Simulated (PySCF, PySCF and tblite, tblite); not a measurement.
# C₇H₁₃F: a path driven as ring inversion, and NMR exchange, part 2 of 4

PySCF and tblite. Atoms count from 0. The steps go on from the part before.

### 13 Shieldings, saddle of leg 5: PBE/pcSseg-1

The job: settings as JSON, then the geometry in Å.

```
{"job": {"kind": "nmr", "xc": "PBE", "basis": "pcSseg-1", "pop": false}, "charge": 0, "multiplicity": 1}
C      2.201688     0.153520     0.504771
C      1.059477     0.037774    -0.507366
C      0.184496     1.298609    -0.456614
C     -0.997435     1.138198     0.487103
C     -1.914780     0.071672    -0.090468
C     -1.227467    -1.289281    -0.109230
F     -1.518037    -1.921242     1.099093
C      0.303840    -1.292200    -0.265967
H      2.816406     1.024910     0.288566
H      1.808340     0.252141     1.514064
H      2.838739    -0.727538     0.466881
H      1.511169    -0.007667    -1.504070
H     -0.202535     1.519854    -1.454500
H      0.802146     2.145085    -0.152023
H     -1.535566     2.082935     0.580256
H     -0.659344     0.839410     1.480107
H     -2.828169    -0.024507     0.499465
H     -2.195655     0.346612    -1.108926
H     -1.694408    -1.932251    -0.866433
H      0.683211    -1.728526     0.660366
H      0.563885    -1.987508    -1.065076
```

Output:

```text
coarse grid: 16752 points
cycle   1  E = -373.6762136537  dE =  5.857e-01  |g| = 7.554e-01  |ddm| = 3.964e+00
cycle   2  E = -373.4655526834  dE =  2.107e-01  |g| = 1.245e+00  |ddm| = 1.838e+00
cycle   3  E = -373.8101828555  dE = -3.446e-01  |g| = 1.092e-01  |ddm| = 1.228e+00
cycle   4  E = -373.8122482914  dE = -2.065e-03  |g| = 4.541e-02  |ddm| = 1.294e-01
cycle   5  E = -373.8126317876  dE = -3.835e-04  |g| = 1.241e-02  |ddm| = 4.180e-02
cycle   6  E = -373.8126576051  dE = -2.582e-05  |g| = 4.749e-03  |ddm| = 1.504e-02
cycle   7  E = -373.8126621412  dE = -4.536e-06  |g| = 9.078e-04  |ddm| = 4.321e-03
final grid: 159896 points
cycle   8  E = -373.8910833202  dE = -6.720e-05  |g| = 1.777e-02  |ddm| = 5.332e-02
cycle   9  E = -373.8909268890  dE =  1.564e-04  |g| = 3.190e-02  |ddm| = 4.088e-02
cycle  10  E = -373.8911588444  dE = -2.320e-04  |g| = 3.135e-03  |ddm| = 2.737e-02
cycle  11  E = -373.8911604517  dE = -1.607e-06  |g| = 7.507e-04  |ddm| = 3.025e-03
cycle  12  E = -373.8911605514  dE = -9.974e-08  |g| = 1.021e-04  |ddm| = 7.140e-04
cycle  13  E = -373.8911605533  dE = -1.869e-09  |g| = 4.848e-05  |ddm| = 1.328e-04
cycle  14  E = -373.8911605538  dE = -5.296e-10  |g| = 9.780e-06  |ddm| = 4.535e-05
converged SCF energy = -373.8911605538

GIAO shielding tensors (ppm)
atom      isotropic    diamagn.    paramagn.     s11        s22        s33       span
  0 C      153.697     247.079     -93.382    121.494    157.865    181.733     60.239
  1 C      156.284     244.747     -88.463    149.891    157.682    161.280     11.389
  2 C      145.409     247.228    -101.819    138.885    140.749    156.593     17.708
  3 C      162.291     247.316     -85.025    155.402    164.943    166.527     11.125
  4 C      142.659     248.737    -106.077    130.866    141.189    155.923     25.057
  5 C       88.830     241.244    -152.414     53.483     71.106    141.901     88.418
  6 F      326.768     473.540    -146.772    209.035    354.558    416.713    207.678
  7 C      143.253     246.830    -103.577    112.057    150.583    167.119     55.062
  8 H       30.799      29.591       1.207     26.424     28.089     37.884     11.460
  9 H       30.425      30.769      -0.344     26.908     29.774     34.592      7.683
 10 H       30.546      29.459       1.087     26.167     28.562     36.909     10.742
 11 H       29.746      31.798      -2.051     26.347     26.781     36.111      9.763
 12 H       30.204      31.649      -1.446     25.945     28.576     36.090     10.145
 13 H       30.129      31.558      -1.429     25.725     29.310     35.351      9.626
 14 H       30.189      29.600       0.589     24.803     28.175     37.589     12.786
 15 H       30.071      31.342      -1.271     27.206     28.545     34.462      7.256
 16 H       29.448      29.092       0.356     25.701     27.504     35.139      9.438
 17 H       30.215      30.766      -0.551     26.553     28.459     35.634      9.081
 18 H       26.386      29.020      -2.634     23.630     25.415     30.114      6.485
 19 H       30.099      31.431      -1.332     25.374     31.534     33.389      8.014
 20 H       28.883      30.417      -1.535     23.888     28.655     34.104     10.216
```

Wall time 88 s (1 thread of Arm Neoverse N1, shared host); peak memory 0.76 GiB.

This run: HOMO -6.89 eV, LUMO 0.32 eV; dipole 1.77 D.

The fields below are evaluated on a grid from the run's orbitals.

Frontier orbitals at PBE/pcSseg-1, with the share of their density that lies nearest to each atom:

```
orbital  energy (eV)                                                          lies on
   HOMO        -6.89                        F6 21 %; H18 13 %; C4, C5 about 10 % each
   LUMO         0.32  H11, H20 about 14 % each; H12, H17, H18 about 9 % each; H14 6 %
```

ELF in a plane through or near 7 of the atoms.

Ten even steps from ' ' (0.00) to '@' (1.00):
```
                                                        
                                                        
                                                        
                    ....      --%%@@##::                
                  ::####::    ##@@@@@@##                
                  --@@@@++....%%@@@@@@**                
          ==++..    ##%%++--++**%%@@++..                
        ##@@@@@@--    ::--**##--::##==--==**==..        
      ..%%@@@@@@**--....::==++==**@@****@@@@@@==        
        --%%@@**..--**--::    ..==++::##@@@@@@**        
          ::**::@@::##==::..    --##****%%@@%%--        
        --%%@@@@%%++::..======++++++++--                
        **@@@@@@@@==  ==%%##****==::==::                
        ::@@@@@@==  ..@@@@@@##::::==--::                
          ::++==    ::%%@@%%++    ......                
                      ::--::                            
                                                        
                                                        
                                                        
                                                        
```
The map spans 11.1 Å across and 9.8 Å up, centred on the molecule. Atoms in the plane (x, y in Å): C0 (-2.2, -0.1), C3 (0.8, 1.3), H8 (-2.9, 0.7), H10 (-2.7, -1.1), H14 (1.2, 2.3), H16 (2.8, 0.3), H19 (-0.5, -1.8).

log10 of the density (e/Å³) in the same plane.

Ten even steps from '0' (-4.0) to '9' (1.7):
```
0000000000000000000000000000
0000000000000000110000000000
0000000000111112222100000000
0000000012233334443320000000
0000001123444445554421000000
0000122234555556775432100000
0001234444555667775543210000
0012355555556678976555431100
0023456666555667777666532100
0023456777665555677776542100
0022456797665555667665432100
0012456776666666676654321000
0012456765566766776654210000
0011345544567766666653210000
0001233333456655555543200000
0000011222344443444432100000
0000000011223332222211000000
0000000000011111000000000000
0000000000000000000000000000
0000000000000000000000000000
```
The map spans 11.1 Å across and 9.8 Å up, centred on the molecule. Atoms in the plane (x, y in Å): C0 (-2.2, -0.1), C3 (0.8, 1.3), H8 (-2.9, 0.7), H10 (-2.7, -1.1), H14 (1.2, 2.3), H16 (2.8, 0.3), H19 (-0.5, -1.8).

On the surface of density 0.002 e/bohr³ the electrostatic potential runs from -1.13 V near F6 to 0.68 V near H18.

### 14 Shieldings, end: PBE/pcSseg-1

The job: settings as JSON, then the geometry in Å.

```
{"job": {"kind": "nmr", "xc": "PBE", "basis": "pcSseg-1", "pop": false}, "charge": 0, "multiplicity": 1}
C      1.884580     0.021814     0.812256
C      1.106477     0.054891    -0.501800
C      0.214267     1.295344    -0.614476
C     -0.975655     1.231687     0.337215
C     -1.826499     0.000646     0.041769
C     -0.996427    -1.273702     0.145495
F     -0.677355    -1.500291     1.475330
C      0.270878    -1.216227    -0.703782
H      2.460840     0.937142     0.930565
H      1.223521    -0.084050     1.665744
H      2.574900    -0.819053     0.816385
H      1.840520     0.094421    -1.316484
H     -0.156434     1.373968    -1.640212
H      0.807035     2.188093    -0.406188
H     -1.585072     2.130961     0.227940
H     -0.626409     1.189155     1.369164
H     -2.660022    -0.060710     0.744128
H     -2.233134     0.060203    -0.969587
H     -1.597963    -2.145923    -0.148814
H      0.880875    -2.094319    -0.482343
H     -0.043300    -1.277472    -1.748074
```

Output:

```text
coarse grid: 16752 points
cycle   1  E = -373.6907247766  dE =  5.994e-01  |g| = 7.533e-01  |ddm| = 3.964e+00
cycle   2  E = -373.4685139938  dE =  2.222e-01  |g| = 1.256e+00  |ddm| = 1.889e+00
cycle   3  E = -373.8249581359  dE = -3.564e-01  |g| = 1.157e-01  |ddm| = 1.296e+00
cycle   4  E = -373.8273721997  dE = -2.414e-03  |g| = 4.286e-02  |ddm| = 1.424e-01
cycle   5  E = -373.8277097848  dE = -3.376e-04  |g| = 1.264e-02  |ddm| = 4.163e-02
cycle   6  E = -373.8277354385  dE = -2.565e-05  |g| = 4.929e-03  |ddm| = 1.377e-02
cycle   7  E = -373.8277401870  dE = -4.748e-06  |g| = 8.189e-04  |ddm| = 4.144e-03
final grid: 159896 points
cycle   8  E = -373.9061839325  dE = -1.006e-04  |g| = 1.616e-02  |ddm| = 6.369e-02
cycle   9  E = -373.9060579264  dE =  1.260e-04  |g| = 2.860e-02  |ddm| = 3.713e-02
cycle  10  E = -373.9062470280  dE = -1.891e-04  |g| = 2.715e-03  |ddm| = 2.495e-02
cycle  11  E = -373.9062481728  dE = -1.145e-06  |g| = 8.574e-04  |ddm| = 2.797e-03
cycle  12  E = -373.9062483024  dE = -1.295e-07  |g| = 1.057e-04  |ddm| = 7.842e-04
cycle  13  E = -373.9062483042  dE = -1.887e-09  |g| = 5.136e-05  |ddm| = 1.357e-04
cycle  14  E = -373.9062483048  dE = -5.724e-10  |g| = 1.049e-05  |ddm| = 4.828e-05
converged SCF energy = -373.9062483048

GIAO shielding tensors (ppm)
atom      isotropic    diamagn.    paramagn.     s11        s22        s33       span
  0 C      159.768     247.175     -87.407    136.964    158.853    183.486     46.522
  1 C      149.188     245.882     -96.694    146.795    147.633    153.136      6.341
  2 C      145.239     247.260    -102.020    139.476    142.275    153.967     14.491
  3 C      163.105     246.984     -83.879    154.702    163.107    171.507     16.805
  4 C      145.239     248.988    -103.750    136.479    146.320    152.916     16.436
  5 C       87.010     240.894    -153.885     49.097     67.976    143.956     94.859
  6 F      358.786     476.303    -117.518    304.275    370.725    401.357     97.082
  7 C      141.209     248.903    -107.695    132.627    143.158    147.841     15.214
  8 H       30.839      29.918       0.921     26.571     28.198     37.749     11.178
  9 H       29.611      30.938      -1.327     25.356     30.678     32.801      7.445
 10 H       30.505      29.769       0.736     26.673     28.158     36.684     10.012
 11 H       29.636      31.463      -1.827     25.865     27.142     35.900     10.035
 12 H       30.015      31.372      -1.358     26.109     28.364     35.571      9.463
 13 H       29.928      30.928      -1.000     25.862     28.155     35.768      9.905
 14 H       30.234      29.352       0.882     25.031     28.195     37.475     12.444
 15 H       29.428      31.111      -1.683     26.798     28.062     33.424      6.626
 16 H       29.444      29.034       0.410     25.454     27.257     35.619     10.165
 17 H       30.208      30.666      -0.458     27.076     27.913     35.636      8.560
 18 H       26.411      28.823      -2.412     23.006     25.721     30.504      7.498
 19 H       29.642      30.752      -1.111     26.148     28.062     34.715      8.567
 20 H       29.984      31.373      -1.389     26.718     27.813     35.420      8.703
```

It took 79 s on 1 thread of Arm Neoverse N1, shared host; peak memory 0.76 GiB.

In short: HOMO -6.86 eV, LUMO 0.34 eV; dipole 1.60 D.

### 15 Single-point energy, saddle of leg 1: PBE/pcSseg-1

The job: settings as JSON, then the geometry in Å.

```
{"job": {"kind": "sp", "xc": "PBE", "basis": "pcSseg-1", "pop": false}, "charge": 0, "multiplicity": 1}
C      2.422710    -0.284062     0.074441
C      0.983819    -0.065419    -0.385858
C      0.373690     1.181571     0.244604
C     -0.986136     1.421433    -0.394361
C     -1.970996     0.319481    -0.004059
C     -1.363778    -1.077306     0.214779
F     -1.583373    -1.407457     1.553038
C      0.133978    -1.301234    -0.060386
H      3.048129     0.555085    -0.221998
H      2.465670    -0.377708     1.157490
H      2.832230    -1.190063    -0.366920
H      0.991792     0.081587    -1.472326
H      1.026322     2.039820     0.075182
H      0.263728     1.042087     1.321425
H     -0.864338     1.446498    -1.479975
H     -1.393997     2.385928    -0.087279
H     -2.444570     0.589931     0.942234
H     -2.760805     0.256797    -0.753982
H     -1.949935    -1.823696    -0.335923
H      0.532818    -1.763974     0.845592
H      0.243040    -2.029300    -0.865718
```

Output:

```text
coarse grid: 16752 points
cycle   1  E = -373.6747109251  dE =  5.840e-01  |g| = 7.581e-01  |ddm| = 3.988e+00
cycle   2  E = -373.4664814746  dE =  2.082e-01  |g| = 1.244e+00  |ddm| = 1.819e+00
cycle   3  E = -373.8094026461  dE = -3.429e-01  |g| = 1.117e-01  |ddm| = 1.212e+00
cycle   4  E = -373.8114997544  dE = -2.097e-03  |g| = 4.900e-02  |ddm| = 1.263e-01
cycle   5  E = -373.8119498296  dE = -4.501e-04  |g| = 1.177e-02  |ddm| = 4.338e-02
cycle   6  E = -373.8119724213  dE = -2.259e-05  |g| = 5.014e-03  |ddm| = 1.467e-02
cycle   7  E = -373.8119775992  dE = -5.178e-06  |g| = 8.201e-04  |ddm| = 4.316e-03
final grid: 159896 points
cycle   8  E = -373.8922961520  dE = -7.979e-05  |g| = 1.690e-02  |ddm| = 5.267e-02
cycle   9  E = -373.8921648785  dE =  1.313e-04  |g| = 2.907e-02  |ddm| = 3.906e-02
cycle  10  E = -373.8923668699  dE = -2.020e-04  |g| = 3.199e-03  |ddm| = 2.587e-02
cycle  11  E = -373.8923684932  dE = -1.623e-06  |g| = 7.818e-04  |ddm| = 2.971e-03
cycle  12  E = -373.8923685998  dE = -1.066e-07  |g| = 1.135e-04  |ddm| = 7.164e-04
cycle  13  E = -373.8923686020  dE = -2.211e-09  |g| = 5.548e-05  |ddm| = 1.325e-04
cycle  14  E = -373.8923686027  dE = -6.902e-10  |g| = 7.738e-06  |ddm| = 4.939e-05
converged SCF energy = -373.8923686027
```

Wall time 52 s (1 thread of Arm Neoverse N1, shared host); peak memory 0.54 GiB.

This run: HOMO -6.87 eV, LUMO 0.36 eV; dipole 1.75 D.

Single-point energy, minimum 1: PBE/pcSseg-1:

The job: settings as JSON, then the geometry in Å.

```
{"job": {"kind": "sp", "xc": "PBE", "basis": "pcSseg-1", "pop": false}, "charge": 0, "multiplicity": 1}
C      2.214077    -0.427924     0.464320
C      1.051474    -0.068464    -0.457584
C      0.394407     1.239803     0.001198
C     -1.028642     1.341516    -0.535001
C     -1.912342     0.301107     0.157640
C     -1.150786    -0.997489     0.440255
F     -0.679369    -0.977667     1.745764
C      0.015933    -1.208290    -0.516927
H      2.916138     0.400933     0.525891
H      1.847535    -0.645666     1.464228
H      2.746015    -1.300864     0.091467
H      1.446744     0.075899    -1.469534
H      0.992368     2.087508    -0.337324
H      0.362534     1.267975     1.091837
H     -1.021682     1.172994    -1.614017
H     -1.433342     2.339147    -0.358682
H     -2.262501     0.690596     1.115449
H     -2.788096     0.082124    -0.454545
H     -1.831205    -1.859157     0.406717
H      0.502393    -2.156628    -0.283133
H     -0.407454    -1.287962    -1.519288
```

Output:

```text
coarse grid: 16752 points
cycle   1  E = -373.6853927458  dE =  5.937e-01  |g| = 7.515e-01  |ddm| = 3.996e+00
cycle   2  E = -373.4698144154  dE =  2.156e-01  |g| = 1.246e+00  |ddm| = 1.860e+00
cycle   3  E = -373.8190333589  dE = -3.492e-01  |g| = 1.162e-01  |ddm| = 1.272e+00
cycle   4  E = -373.8213767567  dE = -2.343e-03  |g| = 4.680e-02  |ddm| = 1.428e-01
cycle   5  E = -373.8217811482  dE = -4.044e-04  |g| = 1.186e-02  |ddm| = 4.220e-02
cycle   6  E = -373.8218031149  dE = -2.197e-05  |g| = 4.977e-03  |ddm| = 1.361e-02
cycle   7  E = -373.8218081160  dE = -5.001e-06  |g| = 8.434e-04  |ddm| = 4.218e-03
final grid: 159896 points
cycle   8  E = -373.8993662413  dE = -8.237e-05  |g| = 1.805e-02  |ddm| = 5.796e-02
cycle   9  E = -373.8992085127  dE =  1.577e-04  |g| = 3.200e-02  |ddm| = 4.152e-02
cycle  10  E = -373.8994443717  dE = -2.359e-04  |g| = 3.002e-03  |ddm| = 2.765e-02
cycle  11  E = -373.8994458319  dE = -1.460e-06  |g| = 7.696e-04  |ddm| = 2.802e-03
cycle  12  E = -373.8994459400  dE = -1.081e-07  |g| = 1.160e-04  |ddm| = 7.897e-04
cycle  13  E = -373.8994459422  dE = -2.147e-09  |g| = 5.690e-05  |ddm| = 1.411e-04
cycle  14  E = -373.8994459429  dE = -7.336e-10  |g| = 8.422e-06  |ddm| = 5.122e-05
converged SCF energy = -373.8994459429
```

Wall time 53 s (1 thread of Arm Neoverse N1, shared host); peak memory 0.54 GiB.

Key values: HOMO -6.82 eV, LUMO 0.37 eV; dipole 1.64 D.

### 16 Single-point energy, minimum 2: PBE/pcSseg-1

The job: settings as JSON, then the geometry in Å.

```
{"job": {"kind": "sp", "xc": "PBE", "basis": "pcSseg-1", "pop": false}, "charge": 0, "multiplicity": 1}
C      1.808385    -0.307882     0.884147
C      1.111257    -0.050638    -0.451278
C      0.442777     1.340647    -0.489365
C     -1.084519     1.271174    -0.453132
C     -1.545568     0.252899     0.581884
C     -1.117030    -1.156252     0.167301
F     -0.832871    -1.895123     1.307256
C      0.096876    -1.155550    -0.762651
H      2.559331     0.456968     1.072091
H      1.100807    -0.307234     1.707530
H      2.304427    -1.276126     0.869068
H      1.879794    -0.091018    -1.231569
H      0.749627     1.879005    -1.387775
H      0.787372     1.920474     0.368684
H     -1.477188     0.993330    -1.433387
H     -1.485879     2.255525    -0.206431
H     -1.088247     0.484900     1.545312
H     -2.628235     0.294222     0.710332
H     -1.943318    -1.697023    -0.313366
H      0.582468    -2.130436    -0.688420
H     -0.258763    -1.038871    -1.787599
```

Output:

```text
coarse grid: 16752 points
cycle   1  E = -373.6820355145  dE =  5.916e-01  |g| = 7.517e-01  |ddm| = 4.003e+00
cycle   2  E = -373.4736318463  dE =  2.084e-01  |g| = 1.233e+00  |ddm| = 1.850e+00
cycle   3  E = -373.8153249079  dE = -3.417e-01  |g| = 1.066e-01  |ddm| = 1.251e+00
cycle   4  E = -373.8174163840  dE = -2.091e-03  |g| = 3.868e-02  |ddm| = 1.369e-01
cycle   5  E = -373.8176970569  dE = -2.807e-04  |g| = 1.260e-02  |ddm| = 3.704e-02
cycle   6  E = -373.8177246896  dE = -2.763e-05  |g| = 4.413e-03  |ddm| = 1.413e-02
cycle   7  E = -373.8177283088  dE = -3.619e-06  |g| = 1.011e-03  |ddm| = 4.039e-03
final grid: 159896 points
cycle   8  E = -373.8966088918  dE = -1.013e-04  |g| = 1.757e-02  |ddm| = 6.086e-02
cycle   9  E = -373.8964577045  dE =  1.512e-04  |g| = 3.119e-02  |ddm| = 4.027e-02
cycle  10  E = -373.8966834169  dE = -2.257e-04  |g| = 3.200e-03  |ddm| = 2.733e-02
cycle  11  E = -373.8966850478  dE = -1.631e-06  |g| = 8.913e-04  |ddm| = 3.184e-03
cycle  12  E = -373.8966851874  dE = -1.396e-07  |g| = 1.120e-04  |ddm| = 8.406e-04
cycle  13  E = -373.8966851896  dE = -2.135e-09  |g| = 5.316e-05  |ddm| = 1.496e-04
cycle  14  E = -373.8966851902  dE = -6.098e-10  |g| = 1.269e-05  |ddm| = 5.175e-05
converged SCF energy = -373.8966851902
```

Wall time 54 s (1 thread of Arm Neoverse N1, shared host); peak memory 0.54 GiB.

In short: HOMO -6.77 eV, LUMO 0.34 eV; dipole 1.77 D.

Single-point energy, saddle of leg 3: PBE/pcSseg-1:

The job: settings as JSON, then the geometry in Å.

```
{"job": {"kind": "sp", "xc": "PBE", "basis": "pcSseg-1", "pop": false}, "charge": 0, "multiplicity": 1}
C      1.763907    -0.089332     0.970854
C      1.122311    -0.076152    -0.417255
C      0.392170     1.235553    -0.736150
C     -1.028056     1.351237    -0.150322
C     -1.456616     0.134907     0.663017
C     -1.215267    -1.149847    -0.116141
F     -1.474916    -2.224841     0.724681
C      0.209042    -1.282267    -0.672645
H      2.443691     0.754638     1.070837
H      1.036612    -0.033304     1.772740
H      2.338928    -1.003735     1.102454
H      1.952808    -0.156459    -1.130051
H      0.328532     1.323847    -1.822675
H      1.006865     2.065827    -0.385197
H     -1.741574     1.484404    -0.966392
H     -1.099802     2.234255     0.485930
H     -0.913742     0.083322     1.605380
H     -2.518677     0.209845     0.906615
H     -1.952856    -1.241242    -0.924367
H      0.658590    -2.173513    -0.231352
H      0.148052    -1.447143    -1.749958
```

Output:

```text
coarse grid: 16752 points
cycle   1  E = -373.6807840620  dE =  5.833e-01  |g| = 7.477e-01  |ddm| = 4.006e+00
cycle   2  E = -373.4845506407  dE =  1.962e-01  |g| = 1.210e+00  |ddm| = 1.842e+00
cycle   3  E = -373.8124583823  dE = -3.279e-01  |g| = 9.996e-02  |ddm| = 1.221e+00
cycle   4  E = -373.8143452271  dE = -1.887e-03  |g| = 3.483e-02  |ddm| = 1.262e-01
cycle   5  E = -373.8145759091  dE = -2.307e-04  |g| = 1.225e-02  |ddm| = 3.399e-02
cycle   6  E = -373.8146036636  dE = -2.775e-05  |g| = 4.065e-03  |ddm| = 1.364e-02
cycle   7  E = -373.8146066406  dE = -2.977e-06  |g| = 1.039e-03  |ddm| = 4.015e-03
final grid: 159896 points
cycle   8  E = -373.8932301061  dE = -7.863e-05  |g| = 1.698e-02  |ddm| = 5.409e-02
cycle   9  E = -373.8930828280  dE =  1.473e-04  |g| = 3.046e-02  |ddm| = 3.979e-02
cycle  10  E = -373.8932998054  dE = -2.170e-04  |g| = 3.174e-03  |ddm| = 2.718e-02
cycle  11  E = -373.8933014104  dE = -1.605e-06  |g| = 7.424e-04  |ddm| = 3.154e-03
cycle  12  E = -373.8933015057  dE = -9.532e-08  |g| = 9.991e-05  |ddm| = 7.250e-04
cycle  13  E = -373.8933015076  dE = -1.830e-09  |g| = 4.495e-05  |ddm| = 1.356e-04
cycle  14  E = -373.8933015080  dE = -4.464e-10  |g| = 1.075e-05  |ddm| = 4.575e-05
converged SCF energy = -373.8933015080
```

It took 53 s on 1 thread of Arm Neoverse N1, shared host; peak memory 0.54 GiB.

In short: HOMO -6.88 eV, LUMO 0.21 eV; dipole 1.86 D.

[end of part 2 of 4]
